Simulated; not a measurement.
# Sc: a trial structure relaxed, part 2 of 3

Aim: relax Sc from this start, alpha-boron type (R-3m, No. 166), and see where it ends.

DFT PBE, scalar-relativistic, plane waves, PAW. The steps go on from the part before.

### Step 3. Rough relaxation on the coarse mesh

input.yaml, as its differences from that of step 2:

```diff
@@ -31 +31,6 @@
   eigenvalues: true
+relax:
+  adjacent_minimum: "off"
+  f_tol: 0.04
+  max_steps: 70
+  cell: { stress_tol: 0.4 }
```

The program printed:

```text
Warning: RAYON_NUM_THREADS=1 ignored (pool sized by the plan → 1); use --threads N
Engine: dft, x86_64-unknown-linux-gnu
Pseudopotentials: kind: paw
Pseudopotential: Sc, paw, valence charge 11, recommended cutoff 420 eV (normal), Sc.paw
Functional definition: PBE
  parameter kappa = 0.804
  parameter beta = 0.06672455060314922
  exchange = pbe_x(kappa = kappa, mu = beta*pi^2/3)
  correlation = pbe_c(beta = beta)
Crystal: 12 atoms, lattice volume = 319.457 Å³
Basis set: ecut = 420 eV, 6207 PW (Γ), exchange–correlation on 108×108×108 points (8 copies of the dense FFT grid, shifted against one another)
Bands: 80, of which v1, the nominal top of the filled ones, is band 66 counted from 1 (65 counted from 0)
Symmetry: 12 space group operations
Space group: R-3m (ITA 166), of the structure as read, at distance tolerance 6.8e-5 Å
k-points: 6 of 27
Non-local potential: Sc, projectors of the file, l = 0: 3, l = 1: 2, l = 2: 3, l = 3: 1
PAW form: soft (Blöchl's): semilocal exchange-correlation on the pseudo side does not see the compensation charge
PAW one-centre angular grid: Sc, 590 points (default); XC on 64 Gauss nodes
Initial density: superposition of atomic densities (neutral atoms: chi_scale 0, normalization atom), corrected by the library's trained network
Initial wavefunctions: pseudopotential atomic-orbital guess
Functional: x = pbe(κ = 0.804, μ = 0.2195149727645171), c = pbe(β = 0.06672455060314922)
SCF iter   1: F=—  HF=-25609.828475 eV  |F-HF|=—  |Δ(HF+E_count)|=         —  Δρ=7.81e-3  dr2=4.08e-1  ethr=1.77e-3  ⟨swp⟩=8.0  Hψ=2058  notcnv=0
preconditioner: auto → LDOS  [metal: Δε(μ)=0.067 eV  Ē_g=1.643 eV  σ=0.100 eV  W_gap=0.36  n_scr=64 (ndim 8)  ℏωp=12.5 eV  f_vac=0.026  D(μ)=20.35/eV (n_scr^D=198)  β→1.0]
SCF iter   2: F=—  HF=-25609.803488 eV  |F-HF|=—  |Δ(HF+E_count)|=   2.50e-2  Δρ=3.65e-3  dr2=9.23e-2  ethr=3.09e-4  ⟨swp⟩=2.0  Hψ=729  notcnv=0  defer=11
SCF iter   3: F=—  HF=-25609.803661 eV  |F-HF|=—  |Δ(HF+E_count)|=   1.73e-4  Δρ=1.48e-3  dr2=1.47e-2  ethr=6.99e-5  ⟨swp⟩=2.2  Hψ=630  notcnv=0  defer=11
SCF iter   4: F=—  HF=-25609.803085 eV  |F-HF|=—  |Δ(HF+E_count)|=   5.76e-4  Δρ=5.85e-4  dr2=1.02e-3  ethr=1.12e-5  ⟨swp⟩=2.8  Hψ=882  notcnv=0  defer=11
SCF iter   5: F=—  HF=-25609.802978 eV  |F-HF|=—  |Δ(HF+E_count)|=   1.08e-4  Δρ=1.64e-4  dr2=6.88e-5  ethr=7.72e-7  ⟨swp⟩=2.2  Hψ=798  notcnv=0  defer=11
SCF iter   6: F=—  HF=-25609.802867 eV  |F-HF|=—  |Δ(HF+E_count)|=   1.10e-4  Δρ=7.54e-5  dr2=1.59e-5  ethr=5.21e-8  ⟨swp⟩=2.0  Hψ=781  notcnv=0  defer=11
SCF iter   7: F=—  HF=-25609.802873 eV  |F-HF|=—  |Δ(HF+E_count)|=   5.59e-6  Δρ=3.32e-5  dr2=2.93e-6  ethr=1.20e-8  ⟨swp⟩=2.0  Hψ=766  notcnv=0  defer=11
SCF iter   8: F=—  HF=-25609.802874 eV  |F-HF|=—  |Δ(HF+E_count)|=   1.27e-6  Δρ=1.45e-5  dr2=3.58e-7  ethr=2.22e-9  ⟨swp⟩=2.5  Hψ=758  notcnv=0  defer=11
SCF iter   9: F=-25609.802875 eV  HF=-25609.802875 eV  |F-HF|=4.71e-8  |Δ(HF+E_count)|=   2.83e-7  Δρ=5.40e-6  dr2=3.72e-8  ethr=7.58e-11  ⟨swp⟩=13.0  Hψ=1708  notcnv=0
SCF 1 converged in 9 iterations: F = -25609.802875 eV  dr2 = 3.72e-8
relax step   1: F+E_penalty+E_count = -25609.80287460 eV  Δ(F+E_penalty+E_count) = +0.000e0 eV  max|allowed force component| = 2.380e0 eV/Å  Δτ_max = 0.0000 Å  P = +13.092 GPa  Ω = 319.457 Å³  (9 SCF iters, dr2 threshold 1.00e-7 eV, accepted)
Crystal: 12 atoms, lattice volume = 355.936 Å³
Basis set: ecut = 420 eV, 6977 PW (Γ), exchange–correlation on 108×108×108 points (8 copies of the dense FFT grid, shifted against one another)
Initial density: handed on by an earlier stage of this run
Initial wavefunctions: those handed on with the density
SCF iter   1: F=—  HF=-25615.775932 eV  |F-HF|=—  |Δ(HF+E_count)|=         —  Δρ=3.08e-2  dr2=1.76e1  ethr=3.10e-3  ⟨swp⟩=7.8  Hψ=1719  notcnv=0
preconditioner: auto → LDOS  [metal: Δε(μ)=0.072 eV  Ē_g=1.637 eV  σ=0.100 eV  W_gap=0.39  n_scr=64 (ndim 8)  ℏωp=11.8 eV  f_vac=0.023  D(μ)=15.71/eV (n_scr^D=138)  β→1.0]
SCF iter   2: F=—  HF=-25614.770218 eV  |F-HF|=—  |Δ(HF+E_count)|=    1.01e0  Δρ=2.84e-2  dr2=1.19e1  ethr=3.10e-3  ⟨swp⟩=3.3  Hψ=1047  notcnv=0  defer=12
SCF iter   3: F=—  HF=-25613.715899 eV  |F-HF|=—  |Δ(HF+E_count)|=    1.05e0  Δρ=4.31e-3  dr2=9.09e-2  ethr=3.10e-3  ⟨swp⟩=3.0  Hψ=811  notcnv=0  defer=12
SCF iter   4: F=—  HF=-25613.734312 eV  |F-HF|=—  |Δ(HF+E_count)|=   1.84e-2  Δρ=1.31e-3  dr2=1.34e-2  ethr=6.89e-5  ⟨swp⟩=2.7  Hψ=741  notcnv=0  defer=7
SCF iter   5: F=—  HF=-25613.734097 eV  |F-HF|=—  |Δ(HF+E_count)|=   2.14e-4  Δρ=4.94e-4  dr2=1.28e-3  ethr=1.01e-5  ⟨swp⟩=2.0  Hψ=582  notcnv=0  defer=7
SCF iter   6: F=—  HF=-25613.734250 eV  |F-HF|=—  |Δ(HF+E_count)|=   1.53e-4  Δρ=1.95e-4  dr2=1.34e-4  ethr=9.69e-7  ⟨swp⟩=3.0  Hψ=900  notcnv=0  defer=7
SCF iter   7: F=—  HF=-25613.734232 eV  |F-HF|=—  |Δ(HF+E_count)|=   1.80e-5  Δρ=6.59e-5  dr2=2.80e-5  ethr=1.01e-7  ⟨swp⟩=2.0  Hψ=584  notcnv=0  defer=7
SCF iter   8: F=—  HF=-25613.734234 eV  |F-HF|=—  |Δ(HF+E_count)|=   1.75e-6  Δρ=2.43e-5  dr2=4.28e-6  ethr=2.12e-8  ⟨swp⟩=2.8  Hψ=830  notcnv=0  defer=7
SCF iter   9: F=-25613.734235 eV  HF=-25613.734234 eV  |F-HF|=7.94e-8  |Δ(HF+E_count)|=   7.57e-7  Δρ=7.66e-6  dr2=1.45e-7  ethr=9.09e-10  ⟨swp⟩=12.0  Hψ=1754  notcnv=0
SCF 2 converged in 9 iterations: F = -25613.734235 eV  dr2 = 1.45e-7
relax step   2: F+E_penalty+E_count = -25613.73423458 eV  Δ(F+E_penalty+E_count) = -3.931e0 eV  max|allowed force component| = 8.539e-1 eV/Å  Δτ_max = 0.1641 Å  P = +4.874 GPa  Ω = 355.936 Å³  energy of the carried Pulay correction = -5.552e-3 eV  (9 SCF iters, dr2 threshold 1.20e-6 eV, accepted)
Crystal: 12 atoms, lattice volume = 376.868 Å³
Basis set: ecut = 420 eV, 7277 PW (Γ), exchange–correlation on 108×108×108 points (8 copies of the dense FFT grid, shifted against one another)
SCF iter   1: F=—  HF=-25615.699080 eV  |F-HF|=—  |Δ(HF+E_count)|=         —  Δρ=1.63e-2  dr2=5.11e0  ethr=3.10e-3  ⟨swp⟩=8.0  Hψ=1659  notcnv=0
preconditioner: auto → LDOS  [metal: Δε(μ)=0.055 eV  Ē_g=1.577 eV  σ=0.100 eV  W_gap=0.30  n_scr=70 (ndim 8)  ℏωp=11.5 eV  f_vac=0.024  D(μ)=23.02/eV (n_scr^D=222)  β→1.0]
SCF iter   2: F=—  HF=-25615.458438 eV  |F-HF|=—  |Δ(HF+E_count)|=   2.41e-1  Δρ=1.06e-2  dr2=1.49e0  ethr=3.10e-3  ⟨swp⟩=2.0  Hψ=726  notcnv=0  defer=13
SCF iter   3: F=—  HF=-25615.344071 eV  |F-HF|=—  |Δ(HF+E_count)|=   1.14e-1  Δρ=2.71e-3  dr2=9.78e-2  ethr=1.13e-3  ⟨swp⟩=2.0  Hψ=635  notcnv=0  defer=13
SCF iter   4: F=—  HF=-25615.338317 eV  |F-HF|=—  |Δ(HF+E_count)|=   5.75e-3  Δρ=6.74e-4  dr2=3.40e-3  ethr=7.41e-5  ⟨swp⟩=2.2  Hψ=664  notcnv=0  defer=13
SCF iter   5: F=—  HF=-25615.338266 eV  |F-HF|=—  |Δ(HF+E_count)|=   5.18e-5  Δρ=1.75e-4  dr2=1.05e-4  ethr=2.58e-6  ⟨swp⟩=3.0  Hψ=890  notcnv=0  defer=13
SCF iter   6: F=—  HF=-25615.338169 eV  |F-HF|=—  |Δ(HF+E_count)|=   9.67e-5  Δρ=6.45e-5  dr2=1.58e-5  ethr=7.97e-8  ⟨swp⟩=2.0  Hψ=713  notcnv=0  defer=13
SCF iter   7: F=-25615.338177 eV  HF=-25615.338176 eV  |F-HF|=7.69e-7  |Δ(HF+E_count)|=   7.15e-6  Δρ=2.13e-5  dr2=1.12e-6  ethr=9.09e-10  ⟨swp⟩=13.0  Hψ=2338  notcnv=0
SCF 3 converged in 7 iterations: F = -25615.338177 eV  dr2 = 1.12e-6
relax step   3: F+E_penalty+E_count = -25615.33817692 eV  Δ(F+E_penalty+E_count) = -1.604e0 eV  max|allowed force component| = 7.094e-1 eV/Å  Δτ_max = 0.1570 Å  P = +1.896 GPa  Ω = 376.868 Å³  energy of the carried Pulay correction = -8.328e-3 eV  (7 SCF iters, dr2 threshold 1.20e-6 eV, accepted)
[... from here on, the SCF cycles and remarks between the steps are left out ...]
relax step   4: F+E_penalty+E_count = -25616.61731220 eV  Δ(F+E_penalty+E_count) = -1.279e0 eV  max|allowed force component| = 6.542e-1 eV/Å  Δτ_max = 0.1619 Å  P = +0.227 GPa  Ω = 387.441 Å³  energy of the carried Pulay correction = -9.635e-3 eV  (8 SCF iters, dr2 threshold 1.20e-6 eV, accepted)
relax step   5: F+E_penalty+E_count = -25617.86659849 eV  Δ(F+E_penalty+E_count) = -1.249e0 eV  max|allowed force component| = 5.539e-1 eV/Å  Δτ_max = 0.2000 Å  P = -0.392 GPa  Ω = 378.946 Å³  energy of the carried Pulay correction = -8.590e-3 eV  (8 SCF iters, dr2 threshold 1.20e-6 eV, accepted)
relax step   6: F+E_penalty+E_count = -25618.57085079 eV  Δ(F+E_penalty+E_count) = -7.043e-1 eV  max|allowed force component| = 1.827e-1 eV/Å  Δτ_max = 0.2000 Å  P = +0.081 GPa  Ω = 362.690 Å³  energy of the carried Pulay correction = -6.477e-3 eV  (7 SCF iters, dr2 threshold 1.20e-6 eV, accepted)
relax step   7: F+E_penalty+E_count = -25618.62065068 eV  Δ(F+E_penalty+E_count) = -4.980e-2 eV  max|allowed force component| = 7.349e-2 eV/Å  Δτ_max = 0.0277 Å  P = +0.070 GPa  Ω = 362.158 Å³  energy of the carried Pulay correction = -6.405e-3 eV  (7 SCF iters, dr2 threshold 1.20e-6 eV, accepted)
relax step   8: F+E_penalty+E_count = -25618.63154160 eV  Δ(F+E_penalty+E_count) = -1.089e-2 eV  max|allowed force component| = 3.381e-2 eV/Å  Δτ_max = 0.0198 Å  P = -0.047 GPa  Ω = 363.228 Å³  energy of the carried Pulay correction = -6.549e-3 eV  (7 SCF iters, dr2 threshold 3.38e-7 eV, accepted)
relax step   9: F+E_penalty+E_count = -25618.71110987 eV  Δ(F+E_penalty+E_count) = -7.957e-2 eV  max|allowed force component| = 3.839e-2 eV/Å  Δτ_max = 0.0000 Å  P = +0.324 GPa  Ω = 363.228 Å³  stress off target by 1.01e0 GPa  SCF on the basis re-selected at this cell (its energy is not comparable with the rows above)  (6 SCF iters)
relax step  10: F+E_penalty+E_count = -25618.75233525 eV  Δ(F+E_penalty+E_count) = -4.123e-2 eV  max|allowed force component| = 9.352e-2 eV/Å  Δτ_max = 0.0452 Å  P = -0.053 GPa  Ω = 365.437 Å³  energy of the carried Pulay correction = -2.712e-4 eV  (7 SCF iters, dr2 threshold 1.20e-6 eV, accepted)
relax step  11: F+E_penalty+E_count = -25618.75903448 eV  Δ(F+E_penalty+E_count) = -6.699e-3 eV  max|allowed force component| = 5.136e-2 eV/Å  Δτ_max = 0.0276 Å  P = +0.282 GPa  Ω = 361.795 Å³  energy of the carried Pulay correction = +2.276e-4 eV  (7 SCF iters, dr2 threshold 5.47e-7 eV, accepted)
relax step  12: F+E_penalty+E_count = -25618.76755880 eV  Δ(F+E_penalty+E_count) = -8.524e-3 eV  max|allowed force component| = 2.970e-2 eV/Å  Δτ_max = 0.0103 Å  P = -0.108 GPa  Ω = 366.629 Å³  energy of the carried Pulay correction = -4.125e-4 eV  (6 SCF iters, dr2 threshold 5.28e-7 eV, accepted)
Basis set: ecut = 420 eV, 7179 PW (Γ), exchange–correlation on 128×128×128 points (8 copies of the dense FFT grid, shifted against one another)
iter 1 solved again at ethr=2.09e-6 eV; its pass at ethr=3.10e-3 eV (dr2=2.76e-3 eV) is discarded
SCF iter   1: F=—  HF=-25618.768002 eV  |F-HF|=—  |Δ(HF+E_count)|=         —  Δρ=4.88e-5  dr2=1.53e-6  ethr=2.09e-6  ⟨swp⟩=4.3  Hψ=3146  notcnv=0
eigensolver tolerance schedule: the retry pair's looser diagonalisation over-reported the residual by 1797.77 of it (diagonalisation noise at an unbounded share of the residual, at the tolerance the schedule requests for it); recorded, not acted on — ethr = c·dr2/N_el stays at c = 1.0e-1
preconditioner: auto → LDOS  [metal: Δε(μ)=0.049 eV  Ē_g=1.646 eV  σ=0.100 eV  W_gap=0.27  n_scr=78 (ndim 8)  ℏωp=11.6 eV  f_vac=0.030  D(μ)=22.28/eV (n_scr^D=218)  β→1.0]
SCF iter   2: F=—  HF=-25618.767883 eV  |F-HF|=—  |Δ(HF+E_count)|=   1.19e-4  Δρ=1.03e-5  dr2=7.24e-7  ethr=1.16e-9  ⟨swp⟩=3.3  Hψ=1005  notcnv=0
SCF iter   3: F=—  HF=-25618.767882 eV  |F-HF|=—  |Δ(HF+E_count)|=   1.13e-7  Δρ=3.73e-6  dr2=1.31e-7  ethr=5.49e-10  ⟨swp⟩=2.2  Hψ=721  notcnv=0
SCF iter   4: F=—  HF=-25618.767882 eV  |F-HF|=—  |Δ(HF+E_count)|=   6.56e-9  Δρ=1.29e-6  dr2=1.42e-8  ethr=9.90e-11  ⟨swp⟩=2.0  Hψ=633  notcnv=0
SCF iter   5: F=-25618.767882 eV  HF=-25618.767882 eV  |F-HF|=8.29e-10  |Δ(HF+E_count)|=  8.66e-10  Δρ=4.43e-7  dr2=1.71e-9  ethr=5.82e-12  ⟨swp⟩=4.5  Hψ=1374  notcnv=0
SCF 13 converged in 5 iterations: F = -25618.767882 eV  dr2 = 1.71e-9
relax step  13: F+E_penalty+E_count = -25618.76788244 eV  Δ(F+E_penalty+E_count) = -3.236e-4 eV  max|allowed force component| = 2.983e-2 eV/Å  Δτ_max = 0.0000 Å  P = -0.110 GPa  Ω = 366.629 Å³  stress off target by 1.14e-1 GPa  SCF on the basis re-selected at this cell (its energy is not comparable with the rows above)  (5 SCF iters)
basis re-selected at this cell: Δ(F+E_penalty+E_count) = -3.236e-4 eV, ΔP = -0.002 GPa vs the last step (what re-selecting the basis moved, of the pressure what is left beyond the Pulay correction that the steps carried, after the strain that the cell walked since its last selection, with what the two solves' SCF thresholds leave and, on support functions, any second-order correction that the steps lacked; it is no measure of the basis error at this ecutwfc). The dense FFT grid was sized anew with the basis: this SCF ran on 64×64×64 points, the steps before it on 60×60×60, so part of this shift can come from that change (see relax.cell in the input reference). This SCF's stress stands 1.14e-1 GPa from its target on what of the cell is left free (relax.cell.stress_tol is 4.00e-1 GPa) and its largest allowed force component is 2.98e-2 eV/Å (relax.f_tol is 4.00e-2 eV/Å): within both
SCF converged after 5 iterations
Free energy (F): -25618.767882 eV
Harris-Foulkes:  -25618.767882 eV  (|F-HF|=8.29e-10)
Internal energy: -25618.656483 eV  (E = F + TS)
E sigma→0 (E₀):  -25618.712183 eV
Entropy (-TS):   -0.111399 eV (-9.283 meV/atom)
Fermi energy:    6.832858 eV
--- Per-component energies (eV) ---
  E_band       = -2360.102137
  E_kinetic    = 3120.730611
  E_local      = -13220.073543  (includes V_loc(G=0)·N_el)
  E_nonlocal   = 1017.232116
  E_hartree    = 4829.865202
  E_xc         = -1241.151017
  E_vxc        = -1535.449289  (∫ρ·V_xc dr)
  E_paw        = -11471.878901  (= ΣΔE_a)
  E_vpaw       = -1402.273248  (= ΣTr[D̂ρ^β])
  E_aug_tail   = 0.000123  (compensation charges beyond the density's cutoff)
  E_ewald      = -8653.381074
  E_smearing   = -0.111399  (= −TS)
  E_closure    = 0.000000  (closes the sum)
  Σ components = -25618.767882   (vs F -25618.767882, Δ=0.00e0)
--- Forces (eV/Å), atoms counted from 1 ---
  atom   1  Sc     0.01046640    -0.00604278    -0.01080587
  atom   2  Sc     0.00000000     0.01208556    -0.01080587
  atom   3  Sc    -0.01046640    -0.00604278    -0.01080587
  atom   4  Sc    -0.01046640     0.00604278     0.01080587
  atom   5  Sc     0.01046640     0.00604278     0.01080587
  atom   6  Sc     0.00000000    -0.01208556     0.01080587
  atom   7  Sc    -0.00834634     0.00481876    -0.02983002
  atom   8  Sc     0.00000000    -0.00963752    -0.02983002
  atom   9  Sc     0.00834634     0.00481876    -0.02983002
  atom  10  Sc     0.00834634    -0.00481876     0.02983002
  atom  11  Sc    -0.00834634    -0.00481876     0.02983002
  atom  12  Sc     0.00000000     0.00963752     0.02983002
  max |Σ_I F_I| component: 1.39e-17 eV/Å
--- Stress (GPa, compression-positive) ---
       -0.114180       0.000000       0.000000
       -0.000000      -0.114180       0.000000
        0.000000       0.000000      -0.102310
  P = ⅓ Tr σ = -0.1102 GPa (-1.102 kbar)
--- Band table (eV; the first three rows and the last of 6) ---
  k-point 0: bands = ["-43.1678", "-43.1540", "-43.1540", "-43.1502", "-43.1376", "-43.1376", "-42.4249", "-42.3366", "-42.3366", "-42.2931", "-42.2721", "-42.2721", "-21.8864", "-21.8864", "-21.8690", "-21.8690", "-21.8461", "-21.8300", "-21.8293", "-21.8140", "-21.8119", "-21.8119", "-21.8076", "-21.7188", "-21.7188", "-21.7031", "-21.7031", "-21.6776", "-21.6497", "-21.6497", "-21.4167", "-21.2532", "-21.2532", "-21.2342", "-21.2342", "-21.1644", "-21.1392", "-21.0249", "-20.9288", "-20.9030", "-20.9030", "-20.8778", "-20.8778", "-20.8292", "-20.8292", "-20.7157", "-20.7157", "-20.6452", "2.3485", "4.5288", "4.7493", "5.3661", "5.5367", "5.8120", "5.8120", "5.8178", "5.8178", "5.9902", "5.9902", "6.0672", "6.1773", "6.1773", "6.2089", "6.3405", "6.5756", "6.5756", "6.6506", "6.9148", "6.9998", "6.9998", "7.1237", "7.1237", "7.3358", "7.4554", "7.5243", "7.5243", "7.8278", "7.8423", "7.8423", "7.8552"]
  k-point 1: bands = ["-43.1653", "-43.1581", "-43.1540", "-43.1463", "-43.1399", "-43.1377", "-42.4061", "-42.3605", "-42.3371", "-42.3130", "-42.2715", "-42.2472", "-21.8856", "-21.8745", "-21.8688", "-21.8647", "-21.8341", "-21.8277", "-21.8188", "-21.8151", "-21.8117", "-21.8102", "-21.8085", "-21.7359", "-21.7237", "-21.7204", "-21.7051", "-21.6694", "-21.6571", "-21.6469", "-21.3762", "-21.3101", "-21.3071", "-21.2301", "-21.1948", "-21.1448", "-21.1147", "-21.0489", "-20.9450", "-20.9213", "-20.9134", "-20.8827", "-20.8464", "-20.8232", "-20.7944", "-20.7206", "-20.6959", "-20.6817", "2.8649", "4.2196", "4.6258", "5.1882", "5.2851", "5.3595", "5.5005", "5.7454", "5.8608", "6.0227", "6.1224", "6.1611", "6.4590", "6.5162", "6.5586", "6.5662", "6.6594", "6.6952", "6.8983", "6.9362", "7.1208", "7.1509", "7.1901", "7.2780", "7.2806", "7.3836", "7.4723", "7.5591", "7.6585", "7.6885", "7.7604", "7.7644"]
  k-point 2: bands = ["-43.1652", "-43.1580", "-43.1542", "-43.1466", "-43.1399", "-43.1374", "-42.4061", "-42.3605", "-42.3371", "-42.3130", "-42.2715", "-42.2472", "-21.8857", "-21.8750", "-21.8689", "-21.8634", "-21.8326", "-21.8283", "-21.8213", "-21.8157", "-21.8142", "-21.8136", "-21.8002", "-21.7353", "-21.7230", "-21.7217", "-21.7051", "-21.6659", "-21.6569", "-21.6525", "-21.3745", "-21.3102", "-21.3083", "-21.2301", "-21.1926", "-21.1461", "-21.1145", "-21.0491", "-20.9456", "-20.9205", "-20.9131", "-20.8827", "-20.8467", "-20.8233", "-20.7944", "-20.7206", "-20.6959", "-20.6819", "2.9415", "4.2290", "4.4522", "4.8614", "5.0971", "5.4006", "5.7187", "5.8743", "5.9933", "6.1948", "6.2090", "6.2464", "6.3351", "6.4703", "6.5316", "6.6814", "6.7016", "6.7934", "6.8468", "6.9391", "7.1010", "7.1334", "7.1344", "7.2570", "7.2660", "7.3457", "7.3860", "7.5253", "7.6083", "7.6894", "7.7624", "7.8793"]
  k-point 5: bands = ["-43.1649", "-43.1583", "-43.1542", "-43.1469", "-43.1396", "-43.1374", "-42.4060", "-42.3605", "-42.3371", "-42.3130", "-42.2715", "-42.2472", "-21.8855", "-21.8769", "-21.8693", "-21.8605", "-21.8318", "-21.8287", "-21.8233", "-21.8230", "-21.8134", "-21.8029", "-21.8010", "-21.7363", "-21.7230", "-21.7214", "-21.7050", "-21.6660", "-21.6570", "-21.6563", "-21.3738", "-21.3090", "-21.3054", "-21.2318", "-21.1953", "-21.1430", "-21.1154", "-21.0490", "-20.9466", "-20.9205", "-20.9128", "-20.8827", "-20.8467", "-20.8231", "-20.7945", "-20.7206", "-20.6959", "-20.6819", "3.1812", "3.7205", "4.2216", "5.1329", "5.2666", "5.5017", "5.7825", "5.8675", "5.9987", "6.0018", "6.2740", "6.3104", "6.4916", "6.5844", "6.6230", "6.6243", "6.7297", "6.8427", "6.8697", "6.9000", "7.0028", "7.0738", "7.0877", "7.1423", "7.1738", "7.2062", "7.4028", "7.5685", "7.6205", "7.8441", "7.8766", "7.8885"]
--- Relaxed structure (11 steps of the walk, 11 accepted, 2 SCFs on fresh bases) ---
  F+E_penalty+E_count = -25618.76788244 eV   max|allowed force component| = 2.983e-2 eV/Å   (the final SCF, on the basis selected at the relaxed cell)
  cell:  # Å, volume = 366.6295 Å³
    - [3.577001318492582, 2.065182674166094, 8.27177180874983]
    - [-3.577001318492582, 2.065182674166094, 8.27177180874983]
    - [5.4549544295913917e-17, -4.130365348203923, 8.271771808781855]
  atoms:
    - { symbol: Sc, position: [0.07391458579289631, 0.5401038760397601, 0.07391458579289623] }
    - { symbol: Sc, position: [0.07391458579289623, 0.07391458579289623, 0.5401038760397603] }
    - { symbol: Sc, position: [0.5401038760397601, 0.07391458579289628, 0.07391458579289628] }
    - { symbol: Sc, position: [0.9260854142071036, 0.4598961239602397, 0.9260854142071037] }
    - { symbol: Sc, position: [0.45989612396023977, 0.9260854142071036, 0.9260854142071037] }
    - { symbol: Sc, position: [0.9260854142071038, 0.9260854142071038, 0.45989612396023993] }
    - { symbol: Sc, position: [0.22319433667699273, 0.6315105258422766, 0.22319433667699273] }
    - { symbol: Sc, position: [0.22319433667699265, 0.22319433667699265, 0.6315105258422767] }
    - { symbol: Sc, position: [0.6315105258422766, 0.22319433667699273, 0.22319433667699273] }
    - { symbol: Sc, position: [0.7768056633230072, 0.3684894741577234, 0.7768056633230073] }
    - { symbol: Sc, position: [0.3684894741577233, 0.7768056633230072, 0.7768056633230073] }
    - { symbol: Sc, position: [0.7768056633230069, 0.7768056633230068, 0.3684894741577232] }
```

Run time: 87 s. Hardware: 1 thread of an x86-64 CPU, shared host; peak memory 0.73 GiB.

Step by step:

```
step  E - E(step 1) (eV/cell)  largest force component (eV/Å)  pressure (GPa)  volume (Å³)
   1                   0.0000                          2.3804           13.09       319.46
   2                  -3.9314                          0.8539            4.87       355.94
   3                  -5.5353                          0.7094            1.90       376.87
   4                  -6.8144                          0.6542            0.23       387.44
   5                  -8.0637                          0.5539           -0.39       378.95
   6                  -8.7680                          0.1827            0.08       362.69
   7                  -8.8178                          0.0735            0.07       362.16
   8                  -8.8287                          0.0338           -0.05       363.23
   9                  -8.9082                          0.0384            0.32       363.23
  10                  -8.9495                          0.0935           -0.05       365.44
  11                  -8.9562                          0.0514            0.28       361.80
  12                  -8.9647                          0.0297           -0.11       366.63
  13                  -8.9650                          0.0298           -0.11       366.63
```

Step 1 is the start. Steps 9, 13 each repeat the geometry before them on a plane-wave basis chosen anew, so the energy can jump there without any move.

Lengths and angles in the start's conventional setting:

|  | before | after | change |
| --- | --- | --- | --- |
| a (Å) | 7.563 | 7.154 | -5.4 % |
| b (Å) | 7.563 | 7.154 | -5.4 % |
| c (Å) | 19.347 | 24.815 | +28.3 % |
| volume (Å³/atom) | 26.62 | 30.55 | +14.8 % |
| shortest distance (Å) | 2.570 | 2.763 | +7.5 % |
| space group (0.01 Å) | R-3m | R-3m | same |

The run keeps the 12 symmetry operations of the start, so it could not have lowered the symmetry.

(Continued in part 3 of 3.)
